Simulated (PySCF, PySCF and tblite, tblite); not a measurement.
# C5H6N2O2: a path driven as a shift of bonds, and NMR exchange

How fast is a shift of bonds in C5H6N2O2 (`COC(=O)c1cc[nH]n1`), and when do the exchanging lines merge?

Programs: PySCF 2.14.0 with density-fitted response routines of our own, and tblite 0.8.0. All values are computed, except where a source is named. Atoms count from 0 throughout.

### Step 1. The molecule as given

15 atoms, charge 0, multiplicity 1; geometry from: force field or distance geometry start.

Bonds of the start (Å): C0–H10 1.09, C0–H11 1.09, C0–H9 1.09, C0–O1 1.44, C2–C4 1.48, C2–O3 1.24, C4–C5 1.43, C4–N8 1.34, C5–C6 1.37, C5–H12 1.07, C6–H13 1.08, C6–N7 1.37, N7–H14 1.02, N7–N8 1.34, O1–C2 1.35.

### Step 2. GFN2-xTB relaxation, start minimum

What the job is given:

```
{"job": {"xc": "GFN2-xTB", "basis": "xTB", "kind": "relax"}, "charge": 0, "multiplicity": 1}
C      3.065700     0.072400     0.190900
O      1.686700    -0.147600     0.522200
C      0.810200     0.233600    -0.427100
O      1.127100     0.748600    -1.510200
C     -0.602800    -0.007800    -0.052200
C     -1.746600     0.294400    -0.859400
C     -2.826100    -0.096900    -0.118100
N     -2.313900    -0.595200     1.050500
N     -0.975800    -0.561100     1.112400
H      3.326700    -0.496100    -0.697000
H      3.240400     1.141700     0.040900
H      3.672600    -0.272900     1.026100
H     -1.752800     0.743300    -1.831800
H     -3.885800    -0.071100    -0.307600
H     -2.830000    -0.977300     1.838700
```

Command:

```sh
$ OMP_NUM_THREADS=1 python ens_run.py task.json out
```

One launch serves the whole session.

Output:

```text
step      E/eV     max force
  0    -754.45614    2.383
  1    -754.50820    2.390
  2    -754.54186    0.324
  3    -754.54700    0.260
  4    -754.55270    0.223
  5    -754.55551    0.171
  6    -754.55914    0.138
  7    -754.56068    0.077
  8    -754.56143    0.073
  9    -754.56193    0.080
 10    -754.56253    0.070
 11    -754.56302    0.057
 12    -754.56329    0.045
 13    -754.56342    0.027
 14    -754.56352    0.030
 15    -754.56359    0.019
 16    -754.56364    0.014
 17    -754.56367    0.013
 18    -754.56369    0.016
 19    -754.56374    0.017
 20    -754.56379    0.023
 21    -754.56386    0.026
 22    -754.56392    0.025
 23    -754.56400    0.021
 24    -754.56410    0.028
 25    -754.56419    0.026
 26    -754.56425    0.015
 27    -754.56427    0.015
 28    -754.56429    0.014
 29    -754.56430    0.011
 30    -754.56432    0.011
 31    -754.56433    0.011
 32    -754.56435    0.010
 33    -754.56436    0.008
 34    -754.56437    0.006
 35    -754.56437    0.005
 36    -754.56438    0.005
 37    -754.56438    0.004
 38    -754.56438    0.003
 39    -754.56438    0.002
```

Relaxing gained 0.108 eV and moved the atoms by 0.04 Å on average (rms).

### Step 3. Relaxed scan, to the middle

What the job is given:

```
{"job": {"xc": "GFN2-xTB", "basis": "xTB", "coordinate": [["d", [14, 7], 1], ["d", [14, 8], -1]], "kind": "drive"}, "charge": 0, "multiplicity": 1}
C      3.031476     0.068126     0.201235
O      1.659161    -0.137713     0.495650
C      0.798042     0.247031    -0.450857
O      1.132595     0.742156    -1.500899
C     -0.600220     0.001268    -0.072186
C     -1.735127     0.298200    -0.860117
C     -2.799979    -0.104303    -0.096538
N     -2.282473    -0.597324     1.051497
N     -0.965118    -0.541815     1.083074
H      3.315682    -0.485068    -0.696898
H      3.230512     1.129219     0.034226
H      3.584339    -0.293557     1.064160
H     -1.734872     0.739591    -1.833737
H     -3.854733    -0.077388    -0.279253
H     -2.783698    -0.980432     1.838732
```

Output:

```text
point  coordinate     E/eV
  0     -0.900     -754.49868
  1     -0.783     -754.29905
  2     -0.656     -753.96235
  3     -0.506     -753.47503
  4     -0.268     -752.80932
  5      0.004     -752.55793
```

The highest point is number 5, 44.8 kcal/mol above the first.

### Step 4. Relaxed scan, from the middle, back

What the job is given:

```
{"job": {"xc": "GFN2-xTB", "basis": "xTB", "coordinate": [["d", [14, 7], 1], ["d", [14, 8], -1]], "kind": "drive"}, "charge": 0, "multiplicity": 1}
C      2.958311     0.032474     0.257364
O      1.578576    -0.150360     0.536798
C      0.742832     0.243047    -0.429316
O      1.104126     0.688795    -1.491008
C     -0.669518     0.061468    -0.061851
C     -1.775606     0.271628    -0.891423
C     -2.874462    -0.053715    -0.113670
N     -2.484204    -0.369689     1.122990
N     -1.082962    -0.297041     1.161858
H      3.242856    -0.524807    -0.638037
H      3.170646     1.090815     0.091645
H      3.496227    -0.335963     1.126184
H     -1.751712     0.633295    -1.898383
H     -3.915101    -0.047893    -0.372949
H     -1.744965    -1.217002     1.524960
```

Output:

```text
point  coordinate     E/eV
  0     -0.191     -752.67995
  1     -0.393     -753.11490
  2     -0.544     -753.60212
  3     -0.654     -753.95588
  4     -0.750     -754.22207
  5     -0.840     -754.41001
  6     -0.927     -754.52637
  7     -1.008     -754.56331
```

### Step 5. Relaxed scan, from the middle, on

job is that of step 4.

Output:

```text
point  coordinate     E/eV
  0      0.214     -752.73799
  1      0.406     -753.19478
  2      0.552     -753.67560
  3      0.659     -754.02512
  4      0.757     -754.30397
  5      0.846     -754.49798
  6      0.931     -754.61655
  7      1.014     -754.66348
```

### Step 6. Nudged elastic band, leg 1

What the job is given:

```
{"job": {"xc": "GFN2-xTB", "basis": "xTB", "kind": "neb"}, "charge": 0, "multiplicity": 1}
C      3.030786     0.070332     0.197820
O      1.658260    -0.136902     0.490193
C      0.797664     0.253379    -0.454502
O      1.132859     0.755052    -1.501227
C     -0.600728     0.003679    -0.078826
C     -1.734663     0.299272    -0.868668
C     -2.800173    -0.107242    -0.108115
N     -2.283862    -0.600795     1.040233
N     -0.966718    -0.542198     1.074770
H      3.316563    -0.482204    -0.700176
H      3.229139     1.131626     0.031626
H      3.582889    -0.291533     1.061148
H     -1.733004     0.742014    -1.841693
H     -3.854623    -0.082518    -0.292974
H     -2.785826    -0.986617     1.825623
```

Output:

```text
image   E - E0 / eV
  0       0.0000
  1       0.1202
  2       1.0377
  3       2.0084
  4       0.5664
  5      -0.0426
  6      -0.1015
```

The highest point is number 3, 46.3 kcal/mol above the first.

### Step 7. Saddle search, leg 1

What the job is given:

```
{"job": {"xc": "GFN2-xTB", "basis": "xTB", "kind": "saddle"}, "charge": 0, "multiplicity": 1}
C      2.968235     0.022754     0.247252
O      1.588080    -0.151294     0.537551
C      0.740742     0.239349    -0.420027
O      1.090238     0.695375    -1.481333
C     -0.671053     0.050497    -0.049488
C     -1.776028     0.275783    -0.877685
C     -2.878355    -0.044831    -0.104101
N     -2.490400    -0.369776     1.131071
N     -1.089571    -0.312467     1.170574
H      3.242037    -0.532524    -0.652865
H      3.196522     1.078739     0.085785
H      3.509720    -0.356277     1.109871
H     -1.746599     0.649316    -1.879482
H     -3.918875    -0.024359    -0.362554
H     -1.764693    -1.220286     1.545430
```

Output:

```text
step      E/eV     max force
  0    -752.55598   0.0712
  1    -752.55876   0.0399
  2    -752.55881   0.0166
  3    -752.55882   0.0024
lowest wavenumbers (cm-1): -1616.9 41.0 52.9 118.0 126.2 240.6
```

Point group C1; 1 imaginary mode, 1617i cm⁻¹, carried by H14. Steps downhill from it reached both ends.

### Step 8. DFT refinement, start: PBE0-D3(BJ)/def2-SVP

What the job is given:

```
{"job": {"xc": "PBE0", "basis": "def2-SVP", "kind": "refine"}, "charge": 0, "multiplicity": 1}
C      3.031476     0.068126     0.201235
O      1.659161    -0.137713     0.495650
C      0.798042     0.247031    -0.450857
O      1.132595     0.742156    -1.500899
C     -0.600220     0.001268    -0.072186
C     -1.735127     0.298200    -0.860117
C     -2.799979    -0.104303    -0.096538
N     -2.282473    -0.597324     1.051497
N     -0.965118    -0.541815     1.083074
H      3.315682    -0.485068    -0.696898
H      3.230512     1.129219     0.034226
H      3.584339    -0.293557     1.064160
H     -1.734872     0.739591    -1.833737
H     -3.854733    -0.077388    -0.279253
H     -2.783698    -0.980432     1.838732
```

Output:

```text
step      E/eV     max force
  0    -12333.74971   0.7042
  1    -12333.77822   0.1667
  2    -12333.77864   0.0442
  3    -12333.77820   0.1365
  4    -12333.77892   0.0287
  5    -12333.77897   0.0151
```

Wall time 93 s (1 thread of Arm Neoverse V1, shared host); peak memory 0.63 GiB.

The energy fell by 0.029 eV, and the atoms moved 0.02 Å (root mean square).

DFT refinement, saddle of leg 1: PBE0-D3(BJ)/def2-SVP:

What the job is given:

```
{"job": {"xc": "PBE0", "basis": "def2-SVP", "kind": "refine"}, "charge": 0, "multiplicity": 1}
C      2.956031     0.015500     0.263155
O      1.570466    -0.134912     0.531940
C      0.742882     0.253496    -0.443646
O      1.110544     0.685712    -1.508258
C     -0.669304     0.075815    -0.070969
C     -1.789173     0.287526    -0.882408
C     -2.874089    -0.051106    -0.091943
N     -2.463222    -0.376991     1.136053
N     -1.062983    -0.297888     1.153865
H      3.234925    -0.553091    -0.626812
H      3.198246     1.067028     0.095683
H      3.477205    -0.362004     1.138787
H     -1.786505     0.663461    -1.883829
H     -3.919224    -0.047325    -0.330783
H     -1.725798    -1.225221     1.519164
```

Output:

```text
step      E/eV     max force
  0    -12331.39748   1.3176
  1    -12331.47207   0.2839
  2    -12331.47528   0.1143
  3    -12331.47692   0.0551
  4    -12331.47722   0.0519
  5    -12331.47744   0.0302
  6    -12331.47704   0.0313
  7    -12331.47753   0.0146
```

It took 2.1 min on 1 thread of Arm Neoverse V1, shared host; peak memory 0.63 GiB.

The energy fell by 0.080 eV, and the atoms moved 0.05 Å (root mean square).

DFT refinement, end: PBE0-D3(BJ)/def2-SVP:

What the job is given:

```
{"job": {"xc": "PBE0", "basis": "def2-SVP", "kind": "refine"}, "charge": 0, "multiplicity": 1}
C      2.852848    -0.030590     0.347224
O      1.452200    -0.177536     0.529937
C      0.682380     0.244105    -0.495978
O      1.125196     0.715829    -1.511536
C     -0.735265     0.050767    -0.201360
C     -1.862457     0.352307    -0.951729
C     -2.934321    -0.053635    -0.151929
N     -2.507585    -0.562220     0.991981
N     -1.191753    -0.495804     0.954328
H      3.182923    -0.600338    -0.523541
H      3.106594     1.020378     0.195738
H      3.318588    -0.410539     1.252689
H     -1.886915     0.796737    -1.924037
H     -3.983535     0.003691    -0.359814
H     -0.630334    -0.827807     1.723258
```

Output:

```text
step      E/eV     max force
  0    -12333.83558   0.8422
  1    -12333.86246   0.1661
  2    -12333.86298   0.0328
  3    -12333.86245   0.1474
  4    -12333.86324   0.0224
  5    -12333.86333   0.0194
  6    -12333.86334   0.0061
```

It took 1.8 min on 1 thread of Arm Neoverse V1, shared host; peak memory 0.63 GiB.

Relaxing gained 0.028 eV and moved the atoms by 0.02 Å on average (rms).

### Step 9. Shieldings, start: BP86/pcSseg-1 in acetone

What the job is given:

```
{"job": {"kind": "nmr", "xc": "BP86", "basis": "pcSseg-1", "solvent": "acetone", "pop": false}, "charge": 0, "multiplicity": 1}
C      3.030636     0.072468     0.194955
O      1.667216    -0.141933     0.503628
C      0.800734     0.236532    -0.435264
O      1.123427     0.729286    -1.488293
C     -0.605173    -0.008721    -0.055820
C     -1.727465     0.298961    -0.861847
C     -2.804798    -0.100236    -0.102798
N     -2.284607    -0.595798     1.049871
N     -0.966815    -0.552656     1.103927
H      3.320226    -0.476103    -0.713906
H      3.233839     1.141192     0.028529
H      3.602208    -0.292093     1.056425
H     -1.720139     0.747622    -1.851049
H     -3.876698    -0.072575    -0.285481
H     -2.797004    -0.977958     1.835211
```

Output:

```text
coarse grid: 13448 points
cycle   1  E = -453.7858970232  dE =  1.596e+00  |g| = 9.996e-01  |ddm| = 3.766e+00
cycle   2  E = -453.0599291124  dE =  7.260e-01  |g| = 2.119e+00  |ddm| = 2.831e+00
cycle   3  E = -453.9295955076  dE = -8.697e-01  |g| = 4.644e-01  |ddm| = 2.309e+00
cycle   4  E = -453.9685620055  dE = -3.897e-02  |g| = 1.620e-01  |ddm| = 4.233e-01
cycle   5  E = -453.9725724595  dE = -4.010e-03  |g| = 5.297e-02  |ddm| = 1.169e-01
cycle   6  E = -453.9731547439  dE = -5.823e-04  |g| = 1.265e-02  |ddm| = 4.707e-02
cycle   7  E = -453.9731806502  dE = -2.591e-05  |g| = 5.527e-03  |ddm| = 1.279e-02
cycle   8  E = -453.9731869313  dE = -6.281e-06  |g| = 1.636e-03  |ddm| = 4.743e-03
final grid: 132672 points
cycle   9  E = -454.0715672805  dE = -3.891e-05  |g| = 1.201e-02  |ddm| = 4.043e-02
cycle  10  E = -454.0714782041  dE =  8.908e-05  |g| = 2.483e-02  |ddm| = 2.762e-02
cycle  11  E = -454.0715912018  dE = -1.130e-04  |g| = 3.569e-03  |ddm| = 2.020e-02
cycle  12  E = -454.0715936531  dE = -2.451e-06  |g| = 7.232e-04  |ddm| = 2.677e-03
cycle  13  E = -454.0715937325  dE = -7.941e-08  |g| = 2.892e-04  |ddm| = 6.220e-04
cycle  14  E = -454.0715937952  dE = -6.267e-08  |g| = 7.513e-05  |ddm| = 2.543e-04
cycle  15  E = -454.0715937964  dE = -1.169e-09  |g| = 2.866e-05  |ddm| = 8.667e-05
cycle  16  E = -454.0715937965  dE = -1.628e-10  |g| = 8.467e-06  |ddm| = 2.364e-05
converged SCF energy = -454.0715937965

GIAO shielding tensors (ppm)
atom      isotropic    diamagn.    paramagn.     s11        s22        s33       span
  0 C      126.807     241.824    -115.017     95.739    112.258    172.424     76.685
  1 O      140.486     401.148    -260.663    -34.336    219.155    236.638    270.974
  2 C       14.633     250.092    -235.459    -72.522     52.199     64.224    136.746
  3 O      -54.388     406.090    -460.478   -285.139   -183.956    305.932    591.071
  4 C       35.267     251.851    -216.584    -29.493     30.708    104.588    134.080
  5 C       66.702     252.900    -186.198    -10.666     52.175    158.596    169.261
  6 C       48.204     250.269    -202.065    -26.168     36.027    134.752    160.920
  7 N       31.873     326.312    -294.439    -73.131     48.224    120.527    193.658
  8 N      -65.052     327.092    -392.144   -312.456    -72.530    189.829    502.286
  9 H       27.246      27.270      -0.023     23.680     24.904     33.155      9.476
 10 H       27.263      27.268      -0.005     23.691     24.904     33.195      9.504
 11 H       27.277      26.751       0.526     23.424     26.001     32.407      8.983
 12 H       24.155      31.144      -6.989     21.517     24.617     26.331      4.814
 13 H       23.548      28.082      -4.534     21.121     24.497     25.026      3.905
 14 H       21.425      29.265      -7.840     15.425     22.863     25.986     10.562
```

Wall time 19 s (1 thread of Arm Neoverse V1, shared host); peak memory 0.77 GiB.

This run: HOMO -6.65 eV, LUMO -1.95 eV; dipole 3.97 D.

### Step 10. Shieldings, saddle of leg 1: BP86/pcSseg-1 in acetone

What the job is given:

```
{"job": {"kind": "nmr", "xc": "BP86", "basis": "pcSseg-1", "solvent": "acetone", "pop": false}, "charge": 0, "multiplicity": 1}
C      2.958979     0.024207     0.254111
O      1.580302    -0.107491     0.552278
C      0.745049     0.240929    -0.423087
O      1.093128     0.637488    -1.506506
C     -0.674349     0.078962    -0.039222
C     -1.778853     0.314834    -0.862378
C     -2.877836    -0.041127    -0.090715
N     -2.483554    -0.363986     1.154645
N     -1.077975    -0.287641     1.190146
H      3.233505    -0.595866    -0.612179
H      3.210718     1.070011     0.023409
H      3.498925    -0.308295     1.147868
H     -1.753546     0.698056    -1.879880
H     -3.935330    -0.055208    -0.352442
H     -1.739164    -1.304872     1.443952
```

Output:

```text
coarse grid: 13448 points
cycle   1  E = -453.7065612627  dE =  1.585e+00  |g| = 9.936e-01  |ddm| = 3.772e+00
cycle   2  E = -452.9600203057  dE =  7.465e-01  |g| = 2.138e+00  |ddm| = 2.834e+00
cycle   3  E = -453.8435372173  dE = -8.835e-01  |g| = 4.849e-01  |ddm| = 2.335e+00
cycle   4  E = -453.8861742694  dE = -4.264e-02  |g| = 1.693e-01  |ddm| = 4.315e-01
cycle   5  E = -453.8905927446  dE = -4.418e-03  |g| = 5.434e-02  |ddm| = 1.257e-01
cycle   6  E = -453.8911956421  dE = -6.029e-04  |g| = 1.487e-02  |ddm| = 5.185e-02
cycle   7  E = -453.8912327107  dE = -3.707e-05  |g| = 6.627e-03  |ddm| = 1.475e-02
cycle   8  E = -453.8912421555  dE = -9.445e-06  |g| = 2.068e-03  |ddm| = 6.058e-03
final grid: 132672 points
cycle   9  E = -453.9909960418  dE = -4.282e-05  |g| = 1.208e-02  |ddm| = 3.978e-02
cycle  10  E = -453.9908986611  dE =  9.738e-05  |g| = 2.547e-02  |ddm| = 2.747e-02
cycle  11  E = -453.9910201458  dE = -1.215e-04  |g| = 3.787e-03  |ddm| = 2.019e-02
cycle  12  E = -453.9910228748  dE = -2.729e-06  |g| = 6.959e-04  |ddm| = 2.740e-03
cycle  13  E = -453.9910229389  dE = -6.415e-08  |g| = 3.234e-04  |ddm| = 6.255e-04
cycle  14  E = -453.9910229596  dE = -2.066e-08  |g| = 1.046e-04  |ddm| = 2.943e-04
cycle  15  E = -453.9910229619  dE = -2.348e-09  |g| = 2.342e-05  |ddm| = 9.484e-05
cycle  16  E = -453.9910229621  dE = -1.138e-10  |g| = 8.035e-06  |ddm| = 2.330e-05
converged SCF energy = -453.9910229621

GIAO shielding tensors (ppm)
atom      isotropic    diamagn.    paramagn.     s11        s22        s33       span
  0 C      126.062     242.254    -116.192     94.614    111.230    172.342     77.728
  1 O      131.571     401.604    -270.033    -46.611    208.187    233.138    279.749
  2 C       16.658     249.945    -233.287    -71.119     57.212     63.881    135.000
  3 O      -62.459     406.012    -468.471   -293.999   -192.825    299.447    593.446
  4 C       23.210     252.800    -229.590    -48.848     16.840    101.639    150.487
  5 C       45.921     252.437    -206.516    -44.643     31.080    151.326    195.970
  6 C       26.321     251.790    -225.468    -58.956     14.089    123.831    182.787
  7 N      -46.056     330.399    -376.455   -236.635    -76.712    175.179    411.814
  8 N      -44.048     321.930    -365.977   -232.259    -84.906    185.022    417.282
  9 H       27.177      27.517      -0.340     23.641     24.843     33.047      9.407
 10 H       27.183      27.289      -0.106     23.675     24.837     33.038      9.363
 11 H       27.177      26.911       0.266     23.314     25.960     32.258      8.944
 12 H       23.088      31.382      -8.293     20.292     22.698     26.274      5.981
 13 H       22.896      28.031      -5.135     20.586     23.211     24.890      4.303
 14 H       17.470      25.937      -8.468      4.757     22.876     24.776     20.019
```

It took 19 s on 1 thread of Arm Neoverse V1, shared host; peak memory 0.75 GiB.

In short: HOMO -6.89 eV, LUMO -2.45 eV; dipole 1.54 D.

### Step 11. Shieldings, end: BP86/pcSseg-1 in acetone

What the job is given:

```
{"job": {"kind": "nmr", "xc": "BP86", "basis": "pcSseg-1", "solvent": "acetone", "pop": false}, "charge": 0, "multiplicity": 1}
C      2.847482    -0.035079     0.347639
O      1.448115    -0.176003     0.524289
C      0.685725     0.250525    -0.497360
O      1.124952     0.725419    -1.510879
C     -0.737339     0.056344    -0.202366
C     -1.862234     0.351200    -0.956910
C     -2.936016    -0.061284    -0.146498
N     -2.509634    -0.567395     1.009472
N     -1.195007    -0.487250     0.954670
H      3.188436    -0.598654    -0.533210
H      3.118538     1.021822     0.208580
H      3.314852    -0.430726     1.256634
H     -1.875584     0.799586    -1.946639
H     -4.003879    -0.011648    -0.354981
H     -0.619843    -0.811514     1.722791
```

Output:

```text
coarse grid: 13448 points
cycle   1  E = -453.7818708543  dE =  1.598e+00  |g| = 1.005e+00  |ddm| = 3.773e+00
cycle   2  E = -452.9827347484  dE =  7.991e-01  |g| = 2.214e+00  |ddm| = 2.949e+00
cycle   3  E = -453.9294974982  dE = -9.468e-01  |g| = 4.562e-01  |ddm| = 2.402e+00
cycle   4  E = -453.9662661823  dE = -3.677e-02  |g| = 1.768e-01  |ddm| = 4.214e-01
cycle   5  E = -453.9710207705  dE = -4.755e-03  |g| = 5.756e-02  |ddm| = 1.315e-01
cycle   6  E = -453.9716928267  dE = -6.721e-04  |g| = 1.773e-02  |ddm| = 5.703e-02
cycle   7  E = -453.9717524590  dE = -5.963e-05  |g| = 7.709e-03  |ddm| = 1.843e-02
cycle   8  E = -453.9717652552  dE = -1.280e-05  |g| = 1.994e-03  |ddm| = 6.379e-03
cycle   9  E = -453.9717660392  dE = -7.840e-07  |g| = 5.923e-04  |ddm| = 1.819e-03
final grid: 132672 points
cycle  10  E = -454.0707465099  dE = -4.137e-05  |g| = 1.108e-02  |ddm| = 4.238e-02
cycle  11  E = -454.0706735807  dE =  7.293e-05  |g| = 2.243e-02  |ddm| = 2.370e-02
cycle  12  E = -454.0707673449  dE = -9.376e-05  |g| = 2.681e-03  |ddm| = 1.756e-02
cycle  13  E = -454.0707687237  dE = -1.379e-06  |g| = 6.621e-04  |ddm| = 2.102e-03
cycle  14  E = -454.0707687610  dE = -3.729e-08  |g| = 2.966e-04  |ddm| = 5.940e-04
cycle  15  E = -454.0707688015  dE = -4.055e-08  |g| = 8.539e-05  |ddm| = 2.528e-04
cycle  16  E = -454.0707688029  dE = -1.396e-09  |g| = 2.717e-05  |ddm| = 8.024e-05
cycle  17  E = -454.0707687802  dE =  2.275e-08  |g| = 8.548e-06  |ddm| = 2.584e-05
cycle  18  E = -454.0707688031  dE = -2.292e-08  |g| = 2.536e-06  |ddm| = 8.451e-06
cycle  19  E = -454.0707688031  dE = -2.387e-12  |g| = 8.844e-07  |ddm| = 2.657e-06
converged SCF energy = -454.0707688031

GIAO shielding tensors (ppm)
atom      isotropic    diamagn.    paramagn.     s11        s22        s33       span
  0 C      126.290     242.483    -116.193     94.227    111.769    172.873     78.646
  1 O      136.658     403.846    -267.188    -42.586    224.920    227.640    270.226
  2 C       19.516     250.590    -231.075    -66.024     59.488     65.084    131.108
  3 O      -53.039     405.991    -459.030   -287.434   -179.585    307.901    595.335
  4 C       44.758     252.711    -207.953    -15.061     32.838    116.497    131.558
  5 C       66.169     253.066    -186.897    -11.936     51.668    158.774    170.709
  6 C       38.707     251.210    -212.502    -41.346     34.042    123.426    164.773
  7 N      -70.455     325.228    -395.683   -317.180    -76.550    182.364    499.544
  8 N       34.756     325.412    -290.656    -64.755     46.906    122.117    186.872
  9 H       27.231      27.712      -0.481     23.643     24.871     33.180      9.538
 10 H       27.249      27.712      -0.463     23.649     24.874     33.224      9.575
 11 H       27.246      27.377      -0.132     23.392     25.938     32.407      9.015
 12 H       24.170      31.414      -7.245     21.763     24.336     26.409      4.646
 13 H       23.686      27.910      -4.224     21.175     24.218     25.664      4.489
 14 H       21.150      34.475     -13.325     14.622     24.153     24.676     10.053
```

Wall time 20 s (1 thread of Arm Neoverse V1, shared host); peak memory 0.75 GiB.

Key values: HOMO -6.73 eV, LUMO -2.27 eV; dipole 2.90 D.

[end of part 1 of 2]
